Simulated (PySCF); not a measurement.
# Si₂N₃H₇: core binding energies at several levels of theory, part 3 of 3

PySCF 2.14.0. Atoms count from 0. The steps go on from the part before.

## 9. Core-electron binding energies: SCAN, X2C

The job: settings as JSON, then the geometry in Å.

```
{"job": {"kind": "xps", "basis": "def2-TZVP"}, "charge": 0, "multiplicity": 1}
N      2.124553     0.322918    -0.275895
Si     0.666146    -0.536680    -0.033654
N     -0.679830    -0.207756    -1.104997
Si    -1.743012     0.280873     0.185634
N     -0.388025     0.013213     1.248368
H      3.019532    -0.136437    -0.376286
H      2.178216     1.329415    -0.368110
H      1.114984    -1.959890     0.028711
H     -0.822955    -0.388958    -2.086816
H     -2.935839    -0.596815     0.412668
H     -2.253837     1.689432     0.125750
H     -0.238875     0.161082     2.234665
```

With the program's defaults for keys left out, this is: delta-SCF UKS SCAN, def2-TZVP on the ionised atom, pcseg-1 elsewhere, spin-free X2C.

The log of the run:

```text
ground state, core basis on atom 0 (N), 130 functions
  cycle   1  E = -748.50285585  |g| = 8.17e-01
  cycle   2  E = -748.23791326  |g| = 1.32e+00
  cycle   3  E = -748.64478316  |g| = 6.73e-02
  cycle   4  E = -748.64627476  |g| = 1.61e-02
  cycle   5  E = -748.64634730  |g| = 6.95e-03
  cycle   6  E = -748.64635578  |g| = 3.53e-03
  cycle   7  E = -748.64635979  |g| = 1.14e-03
  cycle   8  E = -748.64635859  |g| = 1.57e-04
  E(ground) = -748.71995814 Eh
hole in N 1s of atom 0
  cycle   1  E = -733.08448345  |g| = 1.80e+00
  cycle   2  E = -731.87307837  |g| = 2.05e+00
  cycle   3  E = -733.61114949  |g| = 5.47e-01
  cycle   4  E = -733.71621770  |g| = 3.08e-01
  cycle   5  E = -733.75737615  |g| = 1.05e-01
  cycle   6  E = -733.76225236  |g| = 1.73e-02
  cycle   7  E = -733.76239250  |g| = 5.15e-03
  cycle   8  E = -733.76240494  |g| = 3.58e-03
  cycle   9  E = -733.76241117  |g| = 1.40e-03
  cycle  10  E = -733.76241225  |g| = 3.45e-04
  E(ion) = -733.83488136 Eh   <S^2> = 0.7631   hole on atom = 1.000   binding energy = 405.044 eV
ground state, core basis on atom 1 (Si), 132 functions
  cycle   1  E = -748.67330516  |g| = 6.22e-02
  cycle   2  E = -748.67318971  |g| = 6.03e-02
  cycle   3  E = -748.67393745  |g| = 7.06e-03
  cycle   4  E = -748.67394975  |g| = 2.99e-03
  cycle   5  E = -748.67394993  |g| = 9.25e-04
  cycle   6  E = -748.67395078  |g| = 3.15e-04
  E(ground) = -748.70812727 Eh
hole in Si 1s of atom 1
  cycle   1  E = -679.71792909  |g| = 2.96e+00
  cycle   2  E = -679.67317940  |g| = 1.81e+00
  cycle   3  E = -680.30296110  |g| = 7.61e-01
  cycle   4  E = -680.63161296  |g| = 1.73e-01
  cycle   5  E = -680.64156383  |g| = 8.81e-02
  cycle   6  E = -680.64554873  |g| = 8.60e-03
  cycle   7  E = -680.64556686  |g| = 5.53e-03
  cycle   8  E = -680.64557807  |g| = 2.81e-03
  cycle   9  E = -680.64558134  |g| = 3.25e-04
  E(ion) = -680.68810490 Eh   <S^2> = 0.7517   hole on atom = 1.000   binding energy = 1850.919 eV
hole in Si 2p of atom 1
  cycle   1  E = -744.39914910  |g| = 1.19e+00
  cycle   2  E = -744.17759596  |g| = 1.14e+00
  cycle   3  E = -744.64561340  |g| = 3.56e-01
  cycle   4  E = -744.70996849  |g| = 9.72e-02
  cycle   5  E = -744.71354234  |g| = 3.93e-02
  cycle   6  E = -744.71433104  |g| = 4.80e-03
  cycle   7  E = -744.71433374  |g| = 4.25e-03
  cycle   8  E = -744.71434108  |g| = 8.46e-04
  cycle   9  E = -744.71434178  |g| = 1.86e-04
  E(ion) = -744.76089256 Eh   <S^2> = 0.7514   hole on atom = 1.003   binding energy = 107.410 eV
  2p3/2 = 107.221 eV   2p1/2 = 107.833 eV
ground state, core basis on atom 2 (N), 130 functions
  cycle   1  E = -748.64893676  |g| = 2.38e-02
  cycle   2  E = -748.64895349  |g| = 2.00e-02
  cycle   3  E = -748.64904400  |g| = 6.91e-03
  cycle   4  E = -748.64905204  |g| = 2.48e-03
  cycle   5  E = -748.64905512  |g| = 4.79e-04
  E(ground) = -748.72238702 Eh
hole in N 1s of atom 2
  cycle   1  E = -733.10103692  |g| = 1.81e+00
  cycle   2  E = -732.44079989  |g| = 1.90e+00
  cycle   3  E = -733.69601497  |g| = 4.95e-01
  cycle   4  E = -733.76465151  |g| = 2.54e-01
  cycle   5  E = -733.79411496  |g| = 6.08e-02
  cycle   6  E = -733.79580886  |g| = 6.34e-03
  cycle   7  E = -733.79582796  |g| = 2.87e-03
  cycle   8  E = -733.79583242  |g| = 1.16e-03
  cycle   9  E = -733.79583352  |g| = 8.34e-04
  cycle  10  E = -733.79583484  |g| = 2.01e-04
  E(ion) = -733.86812703 Eh   <S^2> = 0.7642   hole on atom = 1.000   binding energy = 404.205 eV
ground state, core basis on atom 3 (Si), 132 functions
  cycle   1  E = -748.66780477  |g| = 5.45e-02
  cycle   2  E = -748.66781786  |g| = 4.62e-02
  cycle   3  E = -748.66819455  |g| = 6.92e-03
  cycle   4  E = -748.66820303  |g| = 3.12e-03
  cycle   5  E = -748.66820633  |g| = 7.37e-04
  cycle   6  E = -748.66820613  |g| = 2.50e-04
  E(ground) = -748.70263659 Eh
hole in Si 1s of atom 3
  cycle   1  E = -679.71660483  |g| = 2.95e+00
  cycle   2  E = -678.18617515  |g| = 2.20e+00
  cycle   3  E = -677.70710813  |g| = 2.09e+00
  cycle   4  E = -680.54043804  |g| = 4.11e-01
  cycle   5  E = -680.61531837  |g| = 2.45e-01
  cycle   6  E = -680.64239941  |g| = 8.06e-02
  cycle   7  E = -680.64590562  |g| = 2.87e-02
  cycle   8  E = -680.64641176  |g| = 7.53e-03
  cycle   9  E = -680.64643780  |g| = 1.58e-03
  cycle  10  E = -680.64644041  |g| = 9.14e-04
  cycle  11  E = -680.64643986  |g| = 1.85e-04
  E(ion) = -680.68884171 Eh   <S^2> = 0.7519   hole on atom = 1.000   binding energy = 1850.750 eV
hole in Si 2p of atom 3
  cycle   1  E = -744.39646414  |g| = 1.19e+00
  cycle   2  E = -742.91611771  |g| = 1.66e+00
  cycle   3  E = -744.37034222  |g| = 8.00e-01
  cycle   4  E = -744.69543159  |g| = 1.43e-01
  cycle   5  E = -744.70518386  |g| = 1.13e-01
  cycle   6  E = -744.71068420  |g| = 4.18e-02
  cycle   7  E = -744.71153716  |g| = 9.41e-03
  cycle   8  E = -744.71158065  |g| = 2.00e-03
  cycle   9  E = -744.71158275  |g| = 5.96e-04
  cycle  10  E = -744.71158277  |g| = 2.89e-04
  E(ion) = -744.75812233 Eh   <S^2> = 0.7516   hole on atom = 1.003   binding energy = 107.336 eV
  2p3/2 = 107.168 eV   2p1/2 = 107.781 eV
```

It took 29 s on 1 thread of Arm Neoverse V2, shared host; peak memory 0.43 GiB.

Binding energies by hole, beside the orbital energy of the ground state; the difference holds orbital relaxation and, for a density functional, its self-interaction error:

```csv
hole,stands for,environment,ΔSCF (eV; 2p as the shell's mean),−ε (eV),⟨S²⟩
N1s on N0,N0,"nitrogen bonded to Si, 2 H",405.04,385.3,0.763
Si1s on Si1,Si1,,1850.92,1794.6,0.752
Si2p on Si1,Si1,,107.43,96.4,0.751
N1s on N2,"N2, N4","nitrogen bonded to 2 Si, H, in a 4-membered ring",404.21,384.9,0.764
Si1s on Si3,Si3,,1850.75,1794.5,0.752
Si2p on Si3,Si3,,107.37,96.3,0.752
```

Each hole run stands for the others of its class of like atoms.

With the spin-orbit splitting: Si1 2p3/2 107.22, 2p1/2 107.83 eV; Si3 2p3/2 107.17, 2p1/2 107.78 eV. The table gives each 2p level as the mean over the whole 2p shell (two parts 2p3/2, one part 2p1/2), which differs a little from the single hole in the log.

## 10. Core holes by ΔSCF: SCAN, non-relativistic

Settings changed since step 9:

```diff
@@ -1,2 +1,2 @@
-{"job": {"kind": "xps", "basis": "def2-TZVP"}, "charge": 0, "multiplicity": 1}
+{"job": {"kind": "xps", "x2c": false}, "charge": 0, "multiplicity": 1}
 N      2.124553     0.322918    -0.275895
```

Level: delta-SCF UKS SCAN, pcX-2 on the ionised atom, pcseg-1 elsewhere, non-relativistic.

The log of the run:

```text
ground state, core basis on atom 0 (N), 144 functions
  cycle   1  E = -747.32054215  |g| = 8.16e-01
  cycle   2  E = -747.05997426  |g| = 1.31e+00
  cycle   3  E = -747.46112961  |g| = 6.86e-02
  cycle   4  E = -747.46261110  |g| = 1.60e-02
  cycle   5  E = -747.46268153  |g| = 6.03e-03
  cycle   6  E = -747.46269103  |g| = 2.35e-03
  cycle   7  E = -747.46269043  |g| = 1.35e-03
  cycle   8  E = -747.46269238  |g| = 1.61e-04
  E(ground) = -747.53607926 Eh
hole in N 1s of atom 0
  cycle   1  E = -731.90700401  |g| = 1.85e+00
  cycle   2  E = -730.64405670  |g| = 2.25e+00
  cycle   3  E = -732.48779999  |g| = 4.87e-01
  cycle   4  E = -732.55446824  |g| = 3.24e-01
  cycle   5  E = -732.60198684  |g| = 9.53e-02
  cycle   6  E = -732.60594245  |g| = 1.68e-02
  cycle   7  E = -732.60607796  |g| = 5.24e-03
  cycle   8  E = -732.60609276  |g| = 3.56e-03
  cycle   9  E = -732.60609831  |g| = 1.40e-03
  cycle  10  E = -732.60609839  |g| = 3.72e-04
  E(ion) = -732.67846278 Eh   <S^2> = 0.7641   hole on atom = 1.000   binding energy = 404.296 eV
ground state, core basis on atom 1 (Si), 155 functions
  cycle   1  E = -747.49890939  |g| = 4.30e-02
  cycle   2  E = -747.49883609  |g| = 4.22e-02
  cycle   3  E = -747.49922435  |g| = 7.74e-03
  cycle   4  E = -747.49923007  |g| = 5.14e-03
  cycle   5  E = -747.49923781  |g| = 6.88e-04
  cycle   6  E = -747.49923695  |g| = 2.94e-04
  E(ground) = -747.53420979 Eh
hole in Si 1s of atom 1
  cycle   1  E = -678.73016479  |g| = 4.32e+00
  cycle   2  E = -678.70843487  |g| = 2.21e+00
  cycle   3  E = -679.32802488  |g| = 8.93e-01
  cycle   4  E = -679.73578439  |g| = 2.80e-01
  cycle   5  E = -679.76687556  |g| = 1.03e-01
  cycle   6  E = -679.77181165  |g| = 2.62e-02
  cycle   7  E = -679.77205843  |g| = 1.04e-02
  cycle   8  E = -679.77209656  |g| = 6.07e-03
  cycle   9  E = -679.77211227  |g| = 4.54e-04
  E(ion) = -679.81421667 Eh   <S^2> = 0.7520   hole on atom = 1.000   binding energy = 1842.755 eV
hole in Si 2p of atom 1
  cycle   1  E = -743.22732578  |g| = 1.24e+00
  cycle   2  E = -743.00608057  |g| = 1.21e+00
  cycle   3  E = -743.48651514  |g| = 3.41e-01
  cycle   4  E = -743.54274213  |g| = 1.02e-01
  cycle   5  E = -743.54632157  |g| = 4.60e-02
  cycle   6  E = -743.54738378  |g| = 4.89e-03
  cycle   7  E = -743.54738760  |g| = 4.06e-03
  cycle   8  E = -743.54739536  |g| = 1.13e-03
  cycle   9  E = -743.54739518  |g| = 2.05e-04
  E(ion) = -743.59353935 Eh   <S^2> = 0.7516   hole on atom = 1.003   binding energy = 107.231 eV
  2p3/2 = 107.039 eV   2p1/2 = 107.657 eV
ground state, core basis on atom 2 (N), 144 functions
  cycle   1  E = -747.46516126  |g| = 5.17e-02
  cycle   2  E = -747.46511649  |g| = 3.12e-02
  cycle   3  E = -747.46523203  |g| = 2.17e-02
  cycle   4  E = -747.46532317  |g| = 5.79e-03
  cycle   5  E = -747.46533274  |g| = 8.92e-04
  cycle   6  E = -747.46533430  |g| = 3.56e-04
  E(ground) = -747.53853396 Eh
hole in N 1s of atom 2
  cycle   1  E = -731.92508478  |g| = 1.87e+00
  cycle   2  E = -731.21950634  |g| = 2.11e+00
  cycle   3  E = -732.57378658  |g| = 4.23e-01
  cycle   4  E = -732.60846900  |g| = 2.62e-01
  cycle   5  E = -732.64035966  |g| = 5.53e-02
  cycle   6  E = -732.64171154  |g| = 8.21e-03
  cycle   7  E = -732.64174467  |g| = 3.84e-03
  cycle   8  E = -732.64174849  |g| = 2.01e-03
  cycle   9  E = -732.64175080  |g| = 8.72e-04
  cycle  10  E = -732.64175158  |g| = 1.64e-04
  E(ion) = -732.71389500 Eh   <S^2> = 0.7654   hole on atom = 1.000   binding energy = 403.399 eV
ground state, core basis on atom 3 (Si), 155 functions
  cycle   1  E = -747.49311652  |g| = 3.53e-02
  cycle   2  E = -747.49309508  |g| = 3.10e-02
  cycle   3  E = -747.49327793  |g| = 1.00e-02
  cycle   4  E = -747.49329485  |g| = 5.23e-03
  cycle   5  E = -747.49330148  |g| = 5.18e-04
  cycle   6  E = -747.49329965  |g| = 2.47e-04
  E(ground) = -747.52850185 Eh
hole in Si 1s of atom 3
  cycle   1  E = -678.72873242  |g| = 4.32e+00
  cycle   2  E = -677.21782387  |g| = 2.56e+00
  cycle   3  E = -674.92978767  |g| = 2.37e+00
  cycle   4  E = -679.70276548  |g| = 3.67e-01
  cycle   5  E = -679.72303459  |g| = 3.25e-01
  cycle   6  E = -679.76914872  |g| = 7.66e-02
  cycle   7  E = -679.77300195  |g| = 2.65e-02
  cycle   8  E = -679.77326534  |g| = 1.33e-02
  cycle   9  E = -679.77334349  |g| = 2.56e-03
  cycle  10  E = -679.77334620  |g| = 1.01e-03
  cycle  11  E = -679.77334825  |g| = 4.90e-04
  E(ion) = -679.81536561 Eh   <S^2> = 0.7522   hole on atom = 1.000   binding energy = 1842.568 eV
hole in Si 2p of atom 3
  cycle   1  E = -743.22443581  |g| = 1.23e+00
  cycle   2  E = -741.75935096  |g| = 1.72e+00
  cycle   3  E = -743.20806379  |g| = 8.01e-01
  cycle   4  E = -743.53044401  |g| = 1.40e-01
  cycle   5  E = -743.53830084  |g| = 1.14e-01
  cycle   6  E = -743.54390831  |g| = 4.18e-02
  cycle   7  E = -743.54475008  |g| = 1.01e-02
  cycle   8  E = -743.54479961  |g| = 2.38e-03
  cycle   9  E = -743.54480211  |g| = 6.50e-04
  cycle  10  E = -743.54480312  |g| = 2.92e-04
  E(ion) = -743.59096331 Eh   <S^2> = 0.7518   hole on atom = 1.003   binding energy = 107.146 eV
  2p3/2 = 106.974 eV   2p1/2 = 107.593 eV
```

Run time: 31 s. Hardware: 1 thread of Arm Neoverse V2, shared host; peak memory 0.56 GiB.

The holes in one table. −ε is the ground-state orbital energy:

```csv
hole,stands for,environment,ΔSCF (eV; 2p as the shell's mean),−ε (eV),⟨S²⟩
N1s on N0,N0,"nitrogen bonded to Si, 2 H",404.30,385.2,0.764
Si1s on Si1,Si1,,1842.75,1789.5,0.752
Si2p on Si1,Si1,,107.25,96.4,0.752
N1s on N2,"N2, N4","nitrogen bonded to 2 Si, H, in a 4-membered ring",403.40,384.8,0.765
Si1s on Si3,Si3,,1842.57,1789.4,0.752
Si2p on Si3,Si3,,107.18,96.3,0.752
```

Each hole run stands for the others of its class of like atoms.

With the spin-orbit splitting: Si1 2p3/2 107.04, 2p1/2 107.66 eV; Si3 2p3/2 106.97, 2p1/2 107.59 eV. The table gives each 2p level as the mean over the whole 2p shell (two parts 2p3/2, one part 2p1/2), which differs a little from the single hole in the log.

## 11. Outcome

The summary covers parts 1 to 3.

| quantity | value |
| --- | --- |
| rotational constants (main isotopes) | 7.33, 2.30, 2.03 GHz |
| N1s binding energies, SCAN/pcX-2 | N0 404.50, N2 403.61 eV |
| Si1s binding energies, SCAN/pcX-2 | Si1 1847.11, Si3 1846.92 eV |
| Si2p binding energies, SCAN/pcX-2 | Si1 107.21, Si3 107.14 eV |
| N1s binding energies, B3LYP/pcX-2 | N0 404.42, N2 403.47 eV |
| Si1s binding energies, B3LYP/pcX-2 | Si1 1845.79, Si3 1845.59 eV |
| Si2p binding energies, B3LYP/pcX-2 | Si1 107.20, Si3 107.13 eV |
| N1s binding energies, PBE0/pcX-2 | N0 403.95, N2 403.07 eV |
| Si1s binding energies, PBE0/pcX-2 | Si1 1844.93, Si3 1844.74 eV |
| Si2p binding energies, PBE0/pcX-2 | Si1 106.85, Si3 106.79 eV |
| N1s binding energies, PBE/pcX-2 | N0 403.61, N2 402.74 eV |
| Si1s binding energies, PBE/pcX-2 | Si1 1843.69, Si3 1843.51 eV |
| Si2p binding energies, PBE/pcX-2 | Si1 106.45, Si3 106.40 eV |
| N1s binding energies, HF/pcX-2 | N0 404.12, N2 403.14 eV |
| Si1s binding energies, HF/pcX-2 | Si1 1848.21, Si3 1847.98 eV |
| Si2p binding energies, HF/pcX-2 | Si1 106.83, Si3 106.72 eV |
| N1s binding energies, SCAN/pcX-1 | N0 404.51, N2 403.63 eV |
| Si1s binding energies, SCAN/pcX-1 | Si1 1847.35, Si3 1847.10 eV |
| Si2p binding energies, SCAN/pcX-1 | Si1 107.56, Si3 107.42 eV |
| N1s binding energies, SCAN/def2-TZVP | N0 405.04, N2 404.21 eV |
| Si1s binding energies, SCAN/def2-TZVP | Si1 1850.92, Si3 1850.75 eV |
| Si2p binding energies, SCAN/def2-TZVP | Si1 107.43, Si3 107.37 eV |
| N1s binding energies, SCAN/pcX-2, non-relativistic | N0 404.30, N2 403.40 eV |
| Si1s binding energies, SCAN/pcX-2, non-relativistic | Si1 1842.75, Si3 1842.57 eV |
| Si2p binding energies, SCAN/pcX-2, non-relativistic | Si1 107.25, Si3 107.18 eV |

In words: Single values in the summary come from the first sound run of each kind (SCAN/pcX-2), which need not be the best level. The start of the PBE0/def2-SVP relaxation was shaken at random by about 0.01 Å, so part of the energy gained, and of the first lengths quoted, undoes that. Over 12 steps the energy fell by 0.242 eV; of the close pairs, Si1–H7 changed most, 1.450 to 1.494 Å. No frequency check was run at this level, so the end point may be a saddle. At SCAN/pcX-2: The N1s levels kept as sound span 0.89 eV, from N2 (nitrogen bonded to 2 Si, H, in a 4-membered ring) up to N0 (nitrogen bonded to Si, 2 H). At PBE/pcX-2: The Si1s levels kept as sound span 0.18 eV, from Si3 up to Si1. At PBE/pcX-2: the Si2p levels computed lie within 0.05 eV of one another, too close to rank. At HF/pcX-2: N0 (nitrogen bonded to Si, 2 H) binds its N1s electron 0.99 eV more tightly than N2 (nitrogen bonded to 2 Si, H, in a 4-membered ring). At HF/pcX-2: The Si2p levels kept as sound span 0.11 eV, from Si3 up to Si1. At SCAN/pcX-1: Si1 binds its Si1s electron 0.25 eV more tightly than Si3. At SCAN/def2-TZVP: the Si2p levels computed lie within 0.05 eV of one another, too close to rank. At SCAN/pcX-2, non-relativistic: N0 (nitrogen bonded to Si, 2 H) binds its N1s electron 0.90 eV more tightly than N2 (nitrogen bonded to 2 Si, H, in a 4-membered ring). Si1 binds its Si1s electron 0.19 eV more tightly than Si3.
